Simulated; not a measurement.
# C₇H₁₁N: geometry at several levels

Wanted for C₇H₁₁N: geometry at several levels.

Computed with an electronic-structure code (the levels named in each step, unless a step's input says otherwise).

## Step 1: The starting structure

Bond lengths (14 of 19 bonds, heavy atoms first): C1–C2 1.489 Å, C2–C3 1.370 Å, C3–C4 1.408 Å, C4–C5 1.370 Å, C5–C6 1.489 Å, C2–N7 1.369 Å, C5–N7 1.368 Å, N7–C8 1.435 Å, C1–H9 1.086 Å, C1–H10 1.092 Å, C1–H11 1.091 Å, C3–H12 1.072 Å, C4–H13 1.072 Å, C6–H14 1.091 Å. Angles (14 of 33 angles, heavy atoms first): C1–C2–C3 129.6°, C1–C2–N7 122.4°, C3–C2–N7 107.9°, C2–C3–C4 107.5°, C3–C4–C5 107.5°, C4–C5–C6 129.6°, C4–C5–N7 108.0°, C6–C5–N7 122.4°, C2–N7–C5 109.2°, C2–N7–C8 125.3°, C5–N7–C8 125.5°, C2–C1–H9 109.2°, C2–C1–H10 111.4°, C2–C1–H11 111.3°.

Structure file:

```xyz
19

C     2.4306   -0.5595   -0.3074
C     1.1382    0.1131   -0.0018
C     0.9028    1.3669    0.4971
C    -0.4927    1.5220    0.6093
C    -1.0717    0.3587    0.1759
C    -2.5114   -0.0102    0.0900
N    -0.0716   -0.4941   -0.2043
C    -0.2567   -1.8330   -0.6854
H     3.2495    0.0917   -0.0149
H     2.5274   -0.7706   -1.3742
H     2.5250   -1.5005    0.2360
H     1.6482    2.0936    0.7542
H    -1.0114    2.3892    0.9681
H    -2.7218   -0.9173    0.6580
H    -2.8192   -0.1763   -0.9443
H    -3.1118    0.7988    0.4967
H    -1.2033   -1.9068   -1.2229
H    -0.2602   -2.5524    0.1404
H     0.5498   -2.1017   -1.3639
```

## Step 2: A rough first relaxation, PBE-D4/def2-SVP

The input, input.yaml:

```yaml
crystal:
  periodic: [false, false, false]
  atoms:
    - { symbol: C, position_ang: [2.43065, -0.55949, -0.3074] }
    - { symbol: C, position_ang: [1.13818, 0.11309, -0.00178] }
    - { symbol: C, position_ang: [0.90275, 1.36686, 0.49713] }
    - { symbol: C, position_ang: [-0.49267, 1.52196, 0.60934] }
    - { symbol: C, position_ang: [-1.07173, 0.35872, 0.17594] }
    - { symbol: C, position_ang: [-2.51145, -0.01017, 0.09004] }
    - { symbol: "N", position_ang: [-0.07156, -0.49415, -0.20428] }
    - { symbol: C, position_ang: [-0.25667, -1.83298, -0.6854] }
    - { symbol: H, position_ang: [3.2495, 0.09172, -0.01487] }
    - { symbol: H, position_ang: [2.52745, -0.77062, -1.37422] }
    - { symbol: H, position_ang: [2.525, -1.50052, 0.23604] }
    - { symbol: H, position_ang: [1.64822, 2.0936, 0.75417] }
    - { symbol: H, position_ang: [-1.01145, 2.38923, 0.96806] }
    - { symbol: H, position_ang: [-2.72185, -0.91732, 0.65799] }
    - { symbol: H, position_ang: [-2.81915, -0.17634, -0.94425] }
    - { symbol: H, position_ang: [-3.11177, 0.79878, 0.49669] }
    - { symbol: H, position_ang: [-1.20335, -1.90683, -1.22292] }
    - { symbol: H, position_ang: [-0.26016, -2.55245, 0.14038] }
    - { symbol: H, position_ang: [0.54977, -2.10169, -1.3639] }
basis:
  gaussian: { orbitals: def2-SVP }
hamiltonian:
  xc: pbe
  dispersion: d4
relax:
  f_tol: 0.03
  max_steps: 200
```

The run is started by

```sh
> dft run input.yaml --threads 4 --pin off --max-ram 10240MiB --backend cpu --events-out ev --progress --plain --runs-dir out
```

The log of the run (excerpt; [...] marks lines left out):

```text
Warning: RAYON_NUM_THREADS=4 ignored (pool sized by the plan → 4); use --threads N
[...]
Functional definition: PBE
[...]
1916 factors; their error is unknown
[...]
mean field -8910.15584043 eV, -327.4421876152 hartree, gradient 1.0e-5 eV, S^2 0.000000; 0 other end points of the search recorded, 0 dependent functions left out
[...]
reference -8910.15587911 eV, -327.4421890368 hartree; 30, 30 occupied and 137, 137 virtual orbitals, 1916 factors
relax step   1: F+E_penalty+E_count = -8910.64741823 eV  Δ(F+E_penalty+E_count) = +0.000e0 eV  max|allowed force component| = 1.163e0 eV/Å  Δτ_max = 0.0000 Å  (32 SCF iters, accepted)
[...]
relax step   4: F+E_penalty+E_count = -8910.80203752 eV  Δ(F+E_penalty+E_count) = -3.044e-4 eV  max|allowed force component| = 3.557e-2 eV/Å  Δτ_max = 0.0091 Å  (33 SCF iters, accepted)
[...]
relax step   5: F+E_penalty+E_count = -8910.80231718 eV  Δ(F+E_penalty+E_count) = -2.797e-4 eV  max|allowed force component| = 2.676e-2 eV/Å  Δτ_max = 0.0218 Å  (31 SCF iters, accepted)
1916 factors; their error is unknown
[...]
mean field -8910.31734574 eV, -327.4481228260 hartree, gradient 1.9e-5 eV, S^2 0.000000; 1 other end points of the search recorded, 0 dependent functions left out
[...]
reference -8910.31738493 eV, -327.4481242662 hartree; 30, 30 occupied and 137, 137 virtual orbitals, 1916 factors
Total energy: -8910.80235637 eV, -327.4659466380 hartree
[...]
Atom 2 at     0.915649     1.383479     0.522916 Å, force     0.003292    -0.002239     0.003073 eV/Å
Atom 3 at    -0.497091     1.540076     0.636369 Å, force    -0.003386    -0.000723     0.003302 eV/Å
Atom 4 at    -1.092468     0.368023     0.179310 Å, force     0.004295    -0.008138    -0.007734 eV/Å
Atom 5 at    -2.535258    -0.006941     0.083855 Å, force     0.008212     0.006410     0.007378 eV/Å
Atom 6 at    -0.070745    -0.488301    -0.214702 Å, force    -0.003457    -0.026759    -0.009476 eV/Å
Atom 7 at    -0.258494    -1.842187    -0.688859 Å, force     0.001954     0.010627     0.007419 eV/Å
Atom 8 at     3.293524     0.113945    -0.062089 Å, force     0.010138    -0.004418    -0.007655 eV/Å
Atom 9 at     2.555930    -0.819845    -1.394529 Å, force     0.005480     0.005624     0.000018 eV/Å
Atom 10 at     2.601507    -1.502336     0.257053 Å, force    -0.002579     0.002472     0.002588 eV/Å
Atom 11 at     1.687350     2.114855     0.789589 Å, force     0.000811     0.004531     0.001307 eV/Å
Atom 12 at    -1.039160     2.417146     1.008465 Å, force     0.000288     0.004569     0.001439 eV/Å
Atom 13 at    -2.791687    -0.903596     0.690515 Å, force     0.003539     0.001953     0.002120 eV/Å
Atom 14 at    -2.859157    -0.219257    -0.959602 Å, force    -0.004165     0.006760     0.000665 eV/Å
Atom 15 at    -3.155857     0.829933     0.455481 Å, force    -0.011962    -0.002044    -0.005950 eV/Å
Atom 16 at    -1.217235    -1.927758    -1.234950 Å, force     0.005769     0.000428    -0.000372 eV/Å
Atom 17 at    -0.268462    -2.582297     0.142286 Å, force    -0.000074    -0.001491    -0.000007 eV/Å
Atom 18 at     0.554800    -2.121020    -1.385782 Å, force    -0.005808     0.001583     0.000697 eV/Å
Dipole moment:    -0.061181    -0.429337    -0.167847 e Å
```

Wall time 15 s (4 threads of Arm Neoverse V2, shared host); peak memory 0.25 GiB.

Relaxation path:

```csv
step,energy from step 1 (eV),largest force component (eV/Å)
1,0.0000,1.1632
2,-0.1398,0.4888
3,-0.1543,0.0642
4,-0.1546,0.0356
5,-0.1549,0.0268
```

Step 1 is the start.

Before: Bond lengths (14 of 19 bonds, heavy atoms first): C1–C2 1.489 Å, C2–C3 1.370 Å, C3–C4 1.408 Å, C4–C5 1.370 Å, C5–C6 1.489 Å, C2–N7 1.369 Å, C5–N7 1.368 Å, N7–C8 1.435 Å, C1–H9 1.086 Å, C1–H10 1.092 Å, C1–H11 1.091 Å, C3–H12 1.072 Å, C4–H13 1.072 Å, C6–H14 1.091 Å. Angles (14 of 33 angles, heavy atoms first): C1–C2–C3 129.6°, C1–C2–N7 122.4°, C3–C2–N7 107.9°, C2–C3–C4 107.5°, C3–C4–C5 107.5°, C4–C5–C6 129.6°, C4–C5–N7 108.0°, C6–C5–N7 122.4°, C2–N7–C5 109.2°, C2–N7–C8 125.3°, C5–N7–C8 125.5°, C2–C1–H9 109.2°, C2–C1–H10 111.4°, C2–C1–H11 111.3°.

After: Bond lengths (14 of 19 bonds, heavy atoms first): C1–C2 1.494 Å, C2–C3 1.392 Å, C3–C4 1.426 Å, C4–C5 1.392 Å, C5–C6 1.494 Å, C2–N7 1.390 Å, C5–N7 1.390 Å, N7–C8 1.447 Å, C1–H9 1.106 Å, C1–H10 1.113 Å, C1–H11 1.113 Å, C3–H12 1.096 Å, C4–H13 1.096 Å, C6–H14 1.113 Å. Angles (14 of 33 angles, heavy atoms first): C1–C2–C3 130.2°, C1–C2–N7 122.5°, C3–C2–N7 107.3°, C2–C3–C4 107.8°, C3–C4–C5 107.8°, C4–C5–C6 130.2°, C4–C5–N7 107.3°, C6–C5–N7 122.5°, C2–N7–C5 109.9°, C2–N7–C8 125.0°, C5–N7–C8 125.0°, C2–C1–H9 109.3°, C2–C1–H10 112.9°, C2–C1–H11 113.0°.

## Step 3: Relaxation, HF/STO-3G

The input, input.yaml:

```yaml
crystal:
  periodic: [false, false, false]
  atoms:
    - { symbol: C, position_ang: [2.4546811, -0.56061576, -0.31686599] }
    - { symbol: C, position_ang: [1.16188175, 0.11809608, -0.00170137] }
    - { symbol: C, position_ang: [0.91564894, 1.38347904, 0.52291649] }
    - { symbol: C, position_ang: [-0.49709067, 1.54007579, 0.63636906] }
    - { symbol: C, position_ang: [-1.09246836, 0.36802348, 0.1793104] }
    - { symbol: C, position_ang: [-2.53525771, -0.00694082, 0.08385524] }
    - { symbol: "N", position_ang: [-0.07074513, -0.48830094, -0.21470185] }
    - { symbol: C, position_ang: [-0.2584935, -1.84218683, -0.68885879] }
    - { symbol: H, position_ang: [3.2935244, 0.11394496, -0.062089] }
    - { symbol: H, position_ang: [2.55593012, -0.81984539, -1.39452882] }
    - { symbol: H, position_ang: [2.60150697, -1.50233594, 0.25705261] }
    - { symbol: H, position_ang: [1.68735002, 2.11485474, 0.78958931] }
    - { symbol: H, position_ang: [-1.03915963, 2.41714572, 1.00846462] }
    - { symbol: H, position_ang: [-2.79168657, -0.90359588, 0.69051487] }
    - { symbol: H, position_ang: [-2.85915726, -0.21925697, -0.95960174] }
    - { symbol: H, position_ang: [-3.15585745, 0.82993324, 0.45548096] }
    - { symbol: H, position_ang: [-1.21723508, -1.92775761, -1.23494971] }
    - { symbol: H, position_ang: [-0.26846156, -2.5822973, 0.14228611] }
    - { symbol: H, position_ang: [0.55479962, -2.12101962, -1.38578239] }
basis:
  gaussian: { orbitals: STO-3G }
hamiltonian:
  xc: hf
relax:
  f_tol: 0.004
  max_steps: 150
```

The run is started by

```sh
> dft run input.yaml --threads 4 --pin off --max-ram 10240MiB --backend cpu --events-out ev --progress --plain --runs-dir out
```

The log of the run (excerpt; [...] marks lines left out):

```text
Warning: RAYON_NUM_THREADS=4 ignored (pool sized by the plan → 4); use --threads N
[...]
Functional definition: HF
[...]
793 factors; integrals over basis functions are off by at most 1.3e-5 eV
[...]
mean field -8761.33803142 eV, -321.9732340064 hartree, gradient 3.5e-5 eV, S^2 0.000000; 0 other end points of the search recorded, 0 dependent functions left out
[...]
reference -8761.33803142 eV, -321.9732340064 hartree; 30, 30 occupied and 21, 21 virtual orbitals, 793 factors
relax step   1: F+E_penalty+E_count = -8761.33803142 eV  Δ(F+E_penalty+E_count) = +0.000e0 eV  max|allowed force component| = 2.343e0 eV/Å  Δτ_max = 0.0000 Å  (30 SCF iters, accepted)
[...]
relax step   3: F+E_penalty+E_count = -8761.57690562 eV  Δ(F+E_penalty+E_count) = -8.648e-3 eV  max|allowed force component| = 1.642e-1 eV/Å  Δτ_max = 0.0089 Å  (27 SCF iters, accepted)
[...]
Atom 9 at     2.571013    -0.767681    -1.377229 Å, force     0.000094     0.000295    -0.000236 eV/Å
Atom 10 at     2.588767    -1.481203     0.231844 Å, force    -0.000027    -0.000139     0.000061 eV/Å
Atom 11 at     1.657168     2.090215     0.775650 Å, force     0.000188    -0.000017    -0.000103 eV/Å
Atom 12 at    -1.017596     2.386816     0.990408 Å, force    -0.000217    -0.000009    -0.000024 eV/Å
Atom 13 at    -2.778572    -0.885393     0.663420 Å, force    -0.000018    -0.000156     0.000044 eV/Å
Atom 14 at    -2.859555    -0.165614    -0.940945 Å, force    -0.000032     0.000297    -0.000215 eV/Å
Atom 15 at    -3.154661     0.825181     0.483067 Å, force     0.000160    -0.000091     0.000115 eV/Å
Atom 16 at    -1.207925    -1.954663    -1.223489 Å, force    -0.000531     0.000030    -0.000368 eV/Å
Atom 17 at    -0.269175    -2.581791     0.141710 Å, force    -0.000183    -0.000529    -0.000485 eV/Å
Atom 18 at     0.542257    -2.145949    -1.371559 Å, force     0.000428    -0.000084    -0.000409 eV/Å
Dipole moment:    -0.056083    -0.398361    -0.147041 e Å
```

It took 6.1 s on 4 threads of Arm Neoverse V2, shared host; peak memory 0.12 GiB.

Step by step:

| step | energy from step 1 (eV) | largest force component (eV/Å) |
| --- | --- | --- |
| 1 | 0.0000 | 2.3431 |
| 2 | -0.2302 | 0.6234 |
| 3 | -0.2389 | 0.1642 |
| 4 | -0.2395 | 0.0247 |
| 5 | -0.2397 | 0.0238 |
| 6 | -0.2397 | 0.0151 |
| 7 | -0.2397 | 0.0067 |
| 8 | -0.2397 | 0.0074 |
| 9 | -0.2397 | 0.0021 |

Step 1 is the start.

Before: Bond lengths (14 of 19 bonds, heavy atoms first): C1–C2 1.494 Å, C2–C3 1.392 Å, C3–C4 1.426 Å, C4–C5 1.392 Å, C5–C6 1.494 Å, C2–N7 1.390 Å, C5–N7 1.390 Å, N7–C8 1.447 Å, C1–H9 1.106 Å, C1–H10 1.113 Å, C1–H11 1.113 Å, C3–H12 1.096 Å, C4–H13 1.096 Å, C6–H14 1.113 Å. Angles (14 of 33 angles, heavy atoms first): C1–C2–C3 130.2°, C1–C2–N7 122.5°, C3–C2–N7 107.3°, C2–C3–C4 107.8°, C3–C4–C5 107.8°, C4–C5–C6 130.2°, C4–C5–N7 107.3°, C6–C5–N7 122.5°, C2–N7–C5 109.9°, C2–N7–C8 125.0°, C5–N7–C8 125.0°, C2–C1–H9 109.3°, C2–C1–H10 112.9°, C2–C1–H11 113.0°.

After: Bond lengths (14 of 19 bonds, heavy atoms first): C1–C2 1.515 Å, C2–C3 1.352 Å, C3–C4 1.428 Å, C4–C5 1.352 Å, C5–C6 1.515 Å, C2–N7 1.400 Å, C5–N7 1.400 Å, N7–C8 1.470 Å, C1–H9 1.085 Å, C1–H10 1.088 Å, C1–H11 1.088 Å, C3–H12 1.077 Å, C4–H13 1.077 Å, C6–H14 1.088 Å. Angles (14 of 33 angles, heavy atoms first): C1–C2–C3 130.1°, C1–C2–N7 122.2°, C3–C2–N7 107.7°, C2–C3–C4 108.2°, C3–C4–C5 108.2°, C4–C5–C6 130.1°, C4–C5–N7 107.6°, C6–C5–N7 122.2°, C2–N7–C5 108.4°, C2–N7–C8 125.7°, C5–N7–C8 125.7°, C2–C1–H9 109.3°, C2–C1–H10 111.6°, C2–C1–H11 111.5°.

(Continued in part 2 of 2.)
